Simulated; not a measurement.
# Na2C: one candidate structure, part 2 of 3

Aim: relax Na2C from this start, anti-CaC2 type (I4/mmm, No. 139), and see where it ends.

DFT PBE, scalar-relativistic, plane waves, PAW. Earlier steps stand in the parts before.

### Step 3. A loose first relaxation

input.yaml

```yaml
crystal:
  lattice:
    - [-1.9887632361, 1.9887632361, 3.2617762073]
    - [1.9887632361, -1.9887632361, 3.2617762073]
    - [1.9887632361, 1.9887632361, -3.2617762073]
  atoms:
    - { symbol: Na, position: [0.593, 0.593, 0.0] }
    - { symbol: Na, position: [0.407, 0.407, 0.0] }
    - { symbol: C, position: [0.0, 0.0, 0.0], spin: 1.58 }
basis:
  ecutwfc: 420
kpoints:
  mp_grid: { grid: [6, 6, 6] }
hamiltonian:
  xc: pbe
scf:
  occupations: { method: gaussian, width: 0.1 }
  lower_state_search: "off"
output:
  forces: true
  stress: true
  eigenvalues: true
  populations: true
magnetization:
  spin_polarized: true
relax:
  adjacent_minimum: "off"
  f_tol: 0.04
  max_steps: 70
  cell: { stress_tol: 0.4 }
```

Command:

```
$ dft run input.yaml --threads 1 --pin off --max-ram 2560MiB --backend cpu --events-out ev --progress --plain --runs-dir out
```

Output:

```text
Warning: RAYON_NUM_THREADS=1 ignored (pool sized by the plan → 1); use --threads N
Engine: dft, aarch64-unknown-linux-gnu
Pseudopotentials: kind: paw
Pseudopotential: Na, paw, valence charge 9, recommended cutoff 420 eV (normal), Na.paw
Pseudopotential: C, paw, valence charge 4, recommended cutoff 420 eV (normal), C.paw
Functional definition: PBE
  parameter kappa = 0.804
  parameter beta = 0.06672455060314922
  exchange = pbe_x(kappa = kappa, mu = beta*pi^2/3)
  correlation = pbe_c(beta = beta)
Crystal: 3 atoms, lattice volume = 51.604 Å³
Basis set: ecut = 420 eV, 1007 PW (Γ), exchange–correlation on 60×60×60 points (8 copies of the dense FFT grid, shifted against one another)
Bands: 16, of which v1, the nominal top of the filled ones, is band 11 counted from 1 (10 counted from 0)
Symmetry: 16 space group operations
Space group: I4/mmm (ITA 139), of the structure as read, at distance tolerance 3.7e-5 Å
Magnetic group: BNS 139.531 (UNI 1191), of the structure as read, at distance tolerance 3.7e-5 Å
k-points: 30 of 216
Non-local potential: Na, projectors of the file, l = 0: 3, l = 1: 2, l = 2: 1
Non-local potential: C, projectors of the file, l = 0: 2, l = 1: 2, l = 2: 1
PAW form: soft (Blöchl's): semilocal exchange-correlation on the pseudo side does not see the compensation charge
PAW one-centre angular grid: Na, 110 points (default); XC on 64 Gauss nodes
PAW one-centre angular grid: C, 110 points (default); XC on 64 Gauss nodes
Initial density: superposition of atomic densities (chi_scale 0.1, normalization cell, long waves kept (reshape's long-wave potential 0.00 eV rms))
Starting moments: Σ|m| = 1.58 μB on 1 of 3 sites
Initial wavefunctions: pseudopotential atomic-orbital guess
Functional: x = pbe(κ = 0.804, μ = 0.2195149727645171), c = pbe(β = 0.06672455060314922)
SCF iter   1: F=—  HF=-3208.367030 eV  |F-HF|=—  |Δ(HF+E_count)|=         —  Δρ=2.74e-2 (↑2.74e-2 ↓2.61e-2)  dr2=6.90e-1  dr2_m=1.61e-2  M=1.822 μB ∫|m|=1.822 μB  β_m=1.00  ethr=3.10e-3  ⟨swp⟩=6.1  Hψ=5081  notcnv=0
preconditioner: auto → Kerker (q_TF=auto, 2.367 Å⁻¹)  [metal: Δε(μ)=0.063 eV  Ē_g=8.906 eV  σ=0.100 eV  W_gap=0.34  n_scr=14 (ndim 8)  ℏωp=12.7 eV  f_vac=0.000  D(μ)=1.61/eV (n_scr^D=14)]
spin=Collinear: Kerker preconditioning applied to the charge; magnetization (m = ρ↑ − ρ↓) channel mixes plain (no charge-response kernel on spin).
SCF iter   2: F=—  HF=-3208.089360 eV  |F-HF|=—  |Δ(HF+E_count)|=   2.78e-1  Δρ=1.69e-2 (↑1.69e-2 ↓1.64e-2)  dr2=3.18e-1  dr2_m=2.98e-3  M=1.916 μB ∫|m|=1.917 μB  β_m=1.00  ethr=3.10e-3  ⟨swp⟩=2.9  Hψ=2135  notcnv=0  defer=37
SCF iter   3: F=—  HF=-3207.981429 eV  |F-HF|=—  |Δ(HF+E_count)|=   1.08e-1  Δρ=4.84e-3 (↑4.84e-3 ↓3.97e-3)  dr2=3.52e-2  dr2_m=1.40e-3  M=1.968 μB ∫|m|=1.969 μB  β_m=1.00  ethr=1.45e-3  ⟨swp⟩=2.2  Hψ=1859  notcnv=0  defer=37
SCF iter   4: F=—  HF=-3207.981173 eV  |F-HF|=—  |Δ(HF+E_count)|=   2.56e-4  Δρ=1.76e-3 (↑1.76e-3 ↓1.44e-3)  dr2=7.77e-3  dr2_m=1.27e-4  M=1.976 μB ∫|m|=1.977 μB  β_m=1.00  ethr=1.60e-4  ⟨swp⟩=2.5  Hψ=1630  notcnv=0  defer=37
SCF iter   5: F=—  HF=-3207.984784 eV  |F-HF|=—  |Δ(HF+E_count)|=   3.61e-3  Δρ=1.23e-3 (↑1.23e-3 ↓1.21e-3)  dr2=1.34e-3  dr2_m=6.63e-6  M=1.976 μB ∫|m|=1.978 μB  β_m=0.30  ethr=3.53e-5  ⟨swp⟩=2.1  Hψ=1145  notcnv=0  defer=37
Mixer restart at iter 5: flushing history
spin-set hold released at iteration 5 (site moments contracting): the magnetisation degrees of freedom join the quasi-Newton model from the next iteration; the mixer history was flushed
SCF iter   6: F=—  HF=-3207.987320 eV  |F-HF|=—  |Δ(HF+E_count)|=   2.54e-3  Δρ=9.31e-4 (↑9.31e-4 ↓9.25e-4)  dr2=9.02e-4  dr2_m=6.81e-6  M=1.978 μB ∫|m|=1.979 μB  β_m=0.64  ethr=6.09e-6  ⟨swp⟩=1.5  Hψ=1157  notcnv=0  defer=37
SCF iter   7: F=—  HF=-3207.990182 eV  |F-HF|=—  |Δ(HF+E_count)|=   2.86e-3  Δρ=2.27e-4 (↑2.27e-4 ↓2.17e-4)  dr2=1.42e-4  dr2_m=1.70e-6  M=1.982 μB ∫|m|=1.984 μB  β_m=0.78  ethr=4.10e-6  ⟨swp⟩=2.0  Hψ=1411  notcnv=0  defer=37
SCF iter   8: F=—  HF=-3207.990266 eV  |F-HF|=—  |Δ(HF+E_count)|=   8.38e-5  Δρ=9.34e-5 (↑9.21e-5 ↓9.34e-5)  dr2=3.15e-5  dr2_m=1.67e-7  M=1.982 μB ∫|m|=1.984 μB  β_m=0.89  ethr=6.47e-7  ⟨swp⟩=1.9  Hψ=1006  notcnv=0  defer=37
SCF iter   9: F=—  HF=-3207.990309 eV  |F-HF|=—  |Δ(HF+E_count)|=   4.25e-5  Δρ=2.28e-5 (↑1.93e-5 ↓2.28e-5)  dr2=1.27e-6  dr2_m=1.76e-8  M=1.982 μB ∫|m|=1.984 μB  β_m=0.95  ethr=1.43e-7  ⟨swp⟩=2.0  Hψ=1114  notcnv=0  defer=37
iter 10 did not close the SCF: its close was put off for a magnetic moment that had not settled (scf_convergence_deferred on its scf_iter line)
SCF iter  10: F=-3207.990309 eV  HF=-3207.990309 eV  |F-HF|=1.12e-8  |Δ(HF+E_count)|=   5.90e-8  Δρ=7.99e-6 (↑7.99e-6 ↓6.20e-6)  dr2=5.49e-8  dr2_m=1.21e-8  M=1.982 μB ∫|m|=1.984 μB  β_m=0.97  ethr=4.55e-10  ⟨swp⟩=5.3  Hψ=4394  notcnv=0
iter 11 did not close the SCF: its close was put off until two iterations running show no level that it waits for move by more than its bar (scf_convergence_deferred on its scf_iter line)
SCF iter  11: F=-3207.990309 eV  HF=-3207.990309 eV  |F-HF|=3.53e-9  |Δ(HF+E_count)|=   3.33e-8  Δρ=1.97e-6 (↑1.38e-6 ↓1.97e-6)  dr2=2.91e-9  dr2_m=7.35e-10  M=1.982 μB ∫|m|=1.984 μB  β_m=0.99  ethr=2.49e-10  ⟨swp⟩=2.2  Hψ=2988  notcnv=0
SCF iter  12: F=-3207.990309 eV  HF=-3207.990309 eV  |F-HF|=1.70e-10  |Δ(HF+E_count)|=   4.83e-9  Δρ=4.68e-7 (↑4.26e-7 ↓4.68e-7)  dr2=3.78e-10  dr2_m=4.08e-11  M=1.982 μB ∫|m|=1.984 μB  ethr=1.32e-11  ⟨swp⟩=1.2  Hψ=2794  notcnv=0
SCF 1 converged in 12 iterations: F = -3207.990309 eV  dr2 = 3.78e-10
relax step   1: F+E_penalty+E_count = -3207.99030863 eV  Δ(F+E_penalty+E_count) = +0.000e0 eV  max|allowed force component| = 4.476e1 eV/Å  Δτ_max = 0.0000 Å  P = +49.293 GPa  Ω = 51.604 Å³  (12 SCF iters, dr2 threshold 1.00e-7 eV, accepted)
[... from here on, the SCF cycles and remarks between the steps are left out ...]
relax step   2: F+E_penalty+E_count = -3213.93054884 eV  Δ(F+E_penalty+E_count) = -5.940e0 eV  max|allowed force component| = 2.278e1 eV/Å  Δτ_max = 0.0878 Å  P = +33.031 GPa  Ω = 46.631 Å³  energy of the carried Pulay correction = +5.368e-3 eV  (8 SCF iters, dr2 threshold 3.00e-7 eV, accepted)
relax step   3: F+E_penalty+E_count = -3217.03792613 eV  Δ(F+E_penalty+E_count) = -3.107e0 eV  max|allowed force component| = 9.779e0 eV/Å  Δτ_max = 0.0616 Å  P = +15.228 GPa  Ω = 46.732 Å³  energy of the carried Pulay correction = +5.254e-3 eV  (13 SCF iters, dr2 threshold 3.00e-7 eV, accepted)
relax step   4: F+E_penalty+E_count = -3218.32591250 eV  Δ(F+E_penalty+E_count) = -1.288e0 eV  max|allowed force component| = 4.827e0 eV/Å  Δτ_max = 0.0455 Å  P = +9.173 GPa  Ω = 45.723 Å³  energy of the carried Pulay correction = +6.409e-3 eV  (7 SCF iters, dr2 threshold 3.00e-7 eV, accepted)
relax step   5: F+E_penalty+E_count = -3219.00200912 eV  Δ(F+E_penalty+E_count) = -6.761e-1 eV  max|allowed force component| = 2.379e0 eV/Å  Δτ_max = 0.0490 Å  P = +6.052 GPa  Ω = 45.627 Å³  energy of the carried Pulay correction = +6.520e-3 eV  (7 SCF iters, dr2 threshold 3.00e-7 eV, accepted)
relax step   6: F+E_penalty+E_count = -3219.46902360 eV  Δ(F+E_penalty+E_count) = -4.670e-1 eV  max|allowed force component| = 1.624e-1 eV/Å  Δτ_max = 0.1480 Å  P = +1.060 GPa  Ω = 48.566 Å³  energy of the carried Pulay correction = +3.216e-3 eV  (10 SCF iters, dr2 threshold 3.00e-7 eV, accepted)
relax step   7: F+E_penalty+E_count = -3219.47903642 eV  Δ(F+E_penalty+E_count) = -1.001e-2 eV  max|allowed force component| = 5.439e-2 eV/Å  Δτ_max = 0.0067 Å  P = +0.402 GPa  Ω = 49.031 Å³  energy of the carried Pulay correction = +2.711e-3 eV  (7 SCF iters, dr2 threshold 3.00e-7 eV, accepted)
relax step   8: F+E_penalty+E_count = -3219.48455324 eV  Δ(F+E_penalty+E_count) = -5.517e-3 eV  max|allowed force component| = 2.873e-3 eV/Å  Δτ_max = 0.0013 Å  P = -0.177 GPa  Ω = 49.002 Å³  energy of the carried Pulay correction = +2.743e-3 eV  (10 SCF iters, dr2 threshold 3.00e-7 eV, accepted)
relax step   9: F+E_penalty+E_count = -3219.49004031 eV  Δ(F+E_penalty+E_count) = -5.487e-3 eV  max|allowed force component| = 8.617e-2 eV/Å  Δτ_max = 0.0095 Å  P = -0.352 GPa  Ω = 47.554 Å³  energy of the carried Pulay correction = +4.331e-3 eV  (10 SCF iters, dr2 threshold 3.00e-7 eV, accepted)
relax step  10: F+E_penalty+E_count = -3219.49239883 eV  Δ(F+E_penalty+E_count) = -2.359e-3 eV  max|allowed force component| = 6.561e-3 eV/Å  Δτ_max = 0.0028 Å  P = -0.228 GPa  Ω = 48.270 Å³  energy of the carried Pulay correction = +3.539e-3 eV  (8 SCF iters, dr2 threshold 3.00e-7 eV, accepted)
relax step  11: F+E_penalty+E_count = -3219.49424987 eV  Δ(F+E_penalty+E_count) = -1.851e-3 eV  max|allowed force component| = 7.049e-3 eV/Å  Δτ_max = 0.0043 Å  P = +0.233 GPa  Ω = 47.394 Å³  energy of the carried Pulay correction = +4.510e-3 eV  (9 SCF iters, dr2 threshold 3.00e-7 eV, accepted)
relax step  12: F+E_penalty+E_count = -3219.54755518 eV  Δ(F+E_penalty+E_count) = -5.331e-2 eV  max|allowed force component| = 3.212e-3 eV/Å  Δτ_max = 0.0000 Å  P = +1.284 GPa  Ω = 47.394 Å³  stress off target by 3.53e0 GPa  SCF on the basis re-selected at this cell (its energy is not comparable with the rows above)  (9 SCF iters)
relax step  13: F+E_penalty+E_count = -3219.57875288 eV  Δ(F+E_penalty+E_count) = -3.120e-2 eV  max|allowed force component| = 1.050e-1 eV/Å  Δτ_max = 0.0365 Å  P = +0.822 GPa  Ω = 48.083 Å³  energy of the carried Pulay correction = -5.409e-4 eV  (8 SCF iters, dr2 threshold 3.00e-7 eV, accepted)
relax step  14: F+E_penalty+E_count = -3219.60531903 eV  Δ(F+E_penalty+E_count) = -2.657e-2 eV  max|allowed force component| = 5.677e-2 eV/Å  Δτ_max = 0.0025 Å  P = +0.301 GPa  Ω = 48.364 Å³  energy of the carried Pulay correction = -8.263e-4 eV  (15 SCF iters, dr2 threshold 3.00e-7 eV, accepted)
relax step  15: F+E_penalty+E_count = -3219.62115607 eV  Δ(F+E_penalty+E_count) = -1.584e-2 eV  max|allowed force component| = 4.956e-4 eV/Å  Δτ_max = 0.0334 Å  P = +0.974 GPa  Ω = 48.151 Å³  energy of the carried Pulay correction = -8.074e-4 eV  (10 SCF iters, dr2 threshold 3.00e-7 eV, accepted)
relax step  16: F+E_penalty+E_count = -3219.63110211 eV  Δ(F+E_penalty+E_count) = -9.946e-3 eV  max|allowed force component| = 1.290e-2 eV/Å  Δτ_max = 0.0240 Å  P = +0.303 GPa  Ω = 49.612 Å³  energy of the carried Pulay correction = -1.812e-3 eV  (15 SCF iters, dr2 threshold 3.00e-7 eV, accepted)
relax step  17: F+E_penalty+E_count = -3219.63391877 eV  Δ(F+E_penalty+E_count) = -2.817e-3 eV  max|allowed force component| = 1.297e-2 eV/Å  Δτ_max = 0.0122 Å  P = -0.012 GPa  Ω = 50.406 Å³  energy of the carried Pulay correction = -2.370e-3 eV  (12 SCF iters, dr2 threshold 3.00e-7 eV, accepted)
relax step  18: F+E_penalty+E_count = -3219.63348467 eV  Δ(F+E_penalty+E_count) = +4.341e-4 eV  max|allowed force component| = 2.201e-2 eV/Å  Δτ_max = 0.0162 Å  P = -0.025 GPa  Ω = 50.752 Å³  energy of the carried Pulay correction = -2.646e-3 eV  (10 SCF iters, accepted)
relax step  19: F+E_penalty+E_count = -3219.63430851 eV  Δ(F+E_penalty+E_count) = -8.238e-4 eV  max|allowed force component| = 3.133e-3 eV/Å  Δτ_max = 0.0096 Å  P = +0.008 GPa  Ω = 50.519 Å³  energy of the carried Pulay correction = -2.468e-3 eV  (10 SCF iters, accepted)
relax step  20: F+E_penalty+E_count = -3219.66524684 eV  Δ(F+E_penalty+E_count) = -3.094e-2 eV  max|allowed force component| = 4.046e-3 eV/Å  Δτ_max = 0.0000 Å  P = +0.682 GPa  Ω = 50.519 Å³  stress off target by 1.83e0 GPa  SCF on the basis re-selected at this cell (its energy is not comparable with the rows above)  (9 SCF iters)
relax step  21: F+E_penalty+E_count = -3219.68298811 eV  Δ(F+E_penalty+E_count) = -1.774e-2 eV  max|allowed force component| = 7.746e-3 eV/Å  Δτ_max = 0.0188 Å  P = +0.600 GPa  Ω = 51.499 Å³  energy of the carried Pulay correction = -8.481e-4 eV  (10 SCF iters, dr2 threshold 3.00e-7 eV, accepted)
relax step  22: F+E_penalty+E_count = -3219.69795907 eV  Δ(F+E_penalty+E_count) = -1.497e-2 eV  max|allowed force component| = 2.971e-2 eV/Å  Δτ_max = 0.0215 Å  P = +0.482 GPa  Ω = 52.612 Å³  energy of the carried Pulay correction = -1.892e-3 eV  (10 SCF iters, dr2 threshold 3.00e-7 eV, accepted)
relax step  23: F+E_penalty+E_count = -3219.70380638 eV  Δ(F+E_penalty+E_count) = -5.847e-3 eV  max|allowed force component| = 1.858e-1 eV/Å  Δτ_max = 0.0093 Å  P = +0.070 GPa  Ω = 53.144 Å³  energy of the carried Pulay correction = -2.581e-3 eV  (10 SCF iters, dr2 threshold 3.00e-7 eV, accepted)
relax step  24: F+E_penalty+E_count = -3219.71666409 eV  Δ(F+E_penalty+E_count) = -1.286e-2 eV  max|allowed force component| = 2.602e-2 eV/Å  Δτ_max = 0.0288 Å  P = +0.336 GPa  Ω = 53.847 Å³  energy of the carried Pulay correction = -3.386e-3 eV  (11 SCF iters, dr2 threshold 3.00e-7 eV, accepted)
relax step  25: F+E_penalty+E_count = -3219.72178887 eV  Δ(F+E_penalty+E_count) = -5.125e-3 eV  max|allowed force component| = 9.365e-3 eV/Å  Δτ_max = 0.0186 Å  P = +0.096 GPa  Ω = 54.982 Å³  energy of the carried Pulay correction = -4.780e-3 eV  (9 SCF iters, dr2 threshold 3.00e-7 eV, accepted)
relax step  26: F+E_penalty+E_count = -3219.72173611 eV  Δ(F+E_penalty+E_count) = +5.276e-5 eV  max|allowed force component| = 1.895e-3 eV/Å  Δτ_max = 0.0064 Å  P = +0.041 GPa  Ω = 55.279 Å³  energy of the carried Pulay correction = -5.253e-3 eV  (9 SCF iters, accepted)
relax step  27: F+E_penalty+E_count = -3219.74513256 eV  Δ(F+E_penalty+E_count) = -2.340e-2 eV  max|allowed force component| = 8.023e-4 eV/Å  Δτ_max = 0.0000 Å  P = +0.431 GPa  Ω = 55.279 Å³  stress off target by 1.04e0 GPa  SCF on the basis re-selected at this cell (its energy is not comparable with the rows above)  (8 SCF iters)
relax step  28: F+E_penalty+E_count = -3219.75192022 eV  Δ(F+E_penalty+E_count) = -6.788e-3 eV  max|allowed force component| = 3.049e-3 eV/Å  Δτ_max = 0.0149 Å  P = +0.186 GPa  Ω = 56.572 Å³  energy of the carried Pulay correction = -9.470e-4 eV  (9 SCF iters, dr2 threshold 3.00e-7 eV, accepted)
relax step  29: F+E_penalty+E_count = -3219.75435932 eV  Δ(F+E_penalty+E_count) = -2.439e-3 eV  max|allowed force component| = 4.044e-3 eV/Å  Δτ_max = 0.0151 Å  P = +0.106 GPa  Ω = 57.627 Å³  energy of the carried Pulay correction = -1.876e-3 eV  (9 SCF iters, dr2 threshold 3.00e-7 eV, accepted)
relax step  30: F+E_penalty+E_count = -3219.75694560 eV  Δ(F+E_penalty+E_count) = -2.586e-3 eV  max|allowed force component| = 3.792e-3 eV/Å  Δτ_max = 0.0000 Å  P = +0.124 GPa  Ω = 57.627 Å³  stress off target by 2.72e-1 GPa  SCF on the basis re-selected at this cell (its energy is not comparable with the rows above)  (6 SCF iters)
basis re-selected at this cell: Δ(F+E_penalty+E_count) = -2.586e-3 eV, ΔP = +0.018 GPa vs the last step (what re-selecting the basis moved, of the pressure what is left beyond the Pulay correction that the steps carried, after the strain that the cell walked since its last selection, with what the two solves' SCF thresholds leave and, on support functions, any second-order correction that the steps lacked; it is no measure of the basis error at this ecutwfc). This SCF's stress stands 2.72e-1 GPa from its target on what of the cell is left free (relax.cell.stress_tol is 4.00e-1 GPa) and its largest allowed force component is 3.79e-3 eV/Å (relax.f_tol is 4.00e-2 eV/Å): within both. The SCF that opened basis_selection 3 on the relax_step rows held site moments apart from the step before it or from the last such SCF, and the relaxation stands in the state that it held: that need not be the state that the run set out in. Its row bears moments_apart
SCF converged after 6 iterations
Magnetization: -0.1258 μB (10.9371 up, 11.0629 down)
Absolute magnetization: 0.1546 μB (∫|ρ↑−ρ↓|, with the PAW one-centre terms)
Spin contamination: 0.0037 ħ² per cell (⟨S²⟩ above its minimum at these occupations)
Per-site moments (μB) at R_I (Å): [(-0.000626211543799378, 1.073204521071089), (-0.0006262115437993485, 1.0732045210710885), (-0.10537476117503752, 1.0732045210710885)]
Free energy (F): -3219.756946 eV
Harris-Foulkes:  -3219.756946 eV  (|F-HF|=4.42e-10)
Internal energy: -3219.752222 eV  (E = F + TS)
E sigma→0 (E₀):  -3219.754584 eV
Entropy (-TS):   -0.004724 eV (-1.575 meV/atom)
Fermi energy:    3.411697 eV
--- Per-component energies (eV) ---
  E_band       = -435.439375
  E_kinetic    = 320.177015
  E_local      = -2811.188187  (includes V_loc(G=0)·N_el)
  E_nonlocal   = 258.703513
  E_hartree    = 1018.369152
  E_xc         = -123.242594
  E_vxc        = -155.985812  (∫ρ·V_xc dr)
  E_paw        = -623.832312  (= ΣΔE_a)
  E_vpaw       = -83.884363  (= ΣTr[D̂ρ^β])
  E_aug_tail   = -0.000051  (compensation charges beyond the density's cutoff)
  E_ewald      = -1258.738758
  E_smearing   = -0.004724  (= −TS)
  E_closure    = 0.000000  (closes the sum)
  Σ components = -3219.756946   (vs F -3219.756946, Δ=0.00e0)
--- Forces (eV/Å), atoms counted from 1 ---
  atom   1  Na     0.00000000     0.00000000     0.00379217
  atom   2  Na     0.00000000     0.00000000    -0.00379217
  atom   3  C      0.00000000     0.00000000    -0.00000000
  max |Σ_I F_I| component: 4.34e-19 eV/Å
--- Stress (GPa, compression-positive) ---
        0.049797       0.000000       0.000000
        0.000000       0.049797      -0.000000
        0.000000      -0.000000       0.271849
  P = ⅓ Tr σ = 0.1238 GPa (1.238 kbar)
--- Band table (eV; the first three rows and the last of 60) ---
  k-point 0 ↑: bands = ["-48.2089", "-48.1966", "-20.2565", "-20.1011", "-20.0616", "-20.0616", "-20.0490", "-20.0490", "-6.0356", "1.7633", "2.1936", "5.0685", "5.0685", "10.0468", "11.7279", "13.6046"]
  k-point 1 ↑: bands = ["-48.2047", "-48.1927", "-20.2430", "-20.0974", "-20.0949", "-20.0882", "-20.0768", "-20.0745", "-5.5503", "2.3218", "2.8549", "4.0687", "4.1433", "10.2466", "11.7456", "13.1137"]
  k-point 2 ↑: bands = ["-48.1964", "-48.1851", "-20.2174", "-20.1507", "-20.1416", "-20.1256", "-20.1255", "-20.0897", "-4.4701", "2.4878", "2.6540", "3.4078", "5.5427", "9.4583", "10.7757", "11.1699"]
  k-point 29 ↓: bands = ["-48.2079", "-48.1972", "-20.2371", "-20.1190", "-20.0639", "-20.0639", "-20.0467", "-20.0467", "-6.1302", "0.4541", "4.4520", "4.9999", "4.9999", "7.4103", "12.1130", "13.1206"]
--- Relaxed structure (26 steps of the walk, 26 accepted, 4 SCFs on fresh bases) ---
  F+E_penalty+E_count = -3219.75694560 eV   max|allowed force component| = 3.792e-3 eV/Å   (the final SCF, on the basis selected at the relaxed cell)
  cell:  # Å, volume = 57.6268 Å³
    - [-1.5468614259668125, 1.5468614259668125, 6.020900560610877]
    - [1.5468614259668125, -1.5468614259668125, 6.020900560610877]
    - [1.5468614259668125, 1.5468614259668125, -6.020900560610877]
  atoms:
    - { symbol: Na, position: [0.6169513772892087, 0.6169513772892087, -2.0458441125547666e-34] }
    - { symbol: Na, position: [0.38304862271079143, 0.38304862271079143, 1.3440208778354414e-34] }
    - { symbol: C, position: [-1.3849843658533497e-18, -1.3849843658533497e-18, 4.421661653840629e-34] }
--- Löwdin populations: 3 sites ---
  site symbol       q [e]    m [muB]
     0     Na      8.4500     0.0101
     1     Na      8.4500     0.0101
     2      C      4.9988    -0.1445
  spilling = 0.004599 (of n_electrons = 22.000000)
```

Wall time 2.1 min (1 thread of Arm Neoverse V2, shared host); peak memory 0.4 GiB.

The steps of the relaxation:

```csv
step,E - E(step 1) (eV/cell),largest force component (eV/Å),pressure (GPa),volume (Å³)
1,0.0000,44.7629,49.29,51.60
2,-5.9402,22.7762,33.03,46.63
3,-9.0476,9.7794,15.23,46.73
4,-10.3356,4.8270,9.17,45.72
5,-11.0117,2.3791,6.05,45.63
6,-11.4787,0.1624,1.06,48.57
7,-11.4887,0.0544,0.40,49.03
8,-11.4942,0.0029,-0.18,49.00
9,-11.4997,0.0862,-0.35,47.55
10,-11.5021,0.0066,-0.23,48.27
11,-11.5039,0.0070,0.23,47.39
12,-11.5572,0.0032,1.28,47.39
13,-11.5884,0.1050,0.82,48.08
14,-11.6150,0.0568,0.30,48.36
15,-11.6308,0.0005,0.97,48.15
16,-11.6408,0.0129,0.30,49.61
17,-11.6436,0.0130,-0.01,50.41
18,-11.6432,0.0220,-0.02,50.75
19,-11.6440,0.0031,0.01,50.52
20,-11.6749,0.0040,0.68,50.52
21,-11.6927,0.0077,0.60,51.50
22,-11.7077,0.0297,0.48,52.61
23,-11.7135,0.1858,0.07,53.14
24,-11.7264,0.0260,0.34,53.85
25,-11.7315,0.0094,0.10,54.98
26,-11.7314,0.0019,0.04,55.28
27,-11.7548,0.0008,0.43,55.28
28,-11.7616,0.0030,0.19,56.57
29,-11.7641,0.0040,0.11,57.63
30,-11.7666,0.0038,0.12,57.63
```

Step 1 is the start. Steps 12, 20, 27, 30 each repeat the geometry before them on a plane-wave basis chosen anew, so the energy can jump there without any move.

Lengths and angles in the start's conventional setting:

|  | before | after | change |
| --- | --- | --- | --- |
| a (Å) | 3.978 | 3.094 | -22.2 % |
| b (Å) | 3.978 | 3.094 | -22.2 % |
| c (Å) | 6.524 | 12.042 | +84.6 % |
| volume (Å³/atom) | 17.20 | 19.21 | +11.7 % |
| shortest distance (Å) | 1.213 | 2.602 | +114.4 % |
| space group (0.01 Å) | I4/mmm | I4/mmm | same |

Forces and stress were held to the start's 16 operations: a distortion of lower symmetry was not tested.

Site by site:

| atom | moment in the atom's sphere (μB) | Löwdin electrons |
| --- | --- | --- |
| Na1 | 0.00 | 8.45 |
| Na2 | 0.00 | 8.45 |
| C3 | -0.11 | 5.00 |

(Continued in part 3 of 3.)
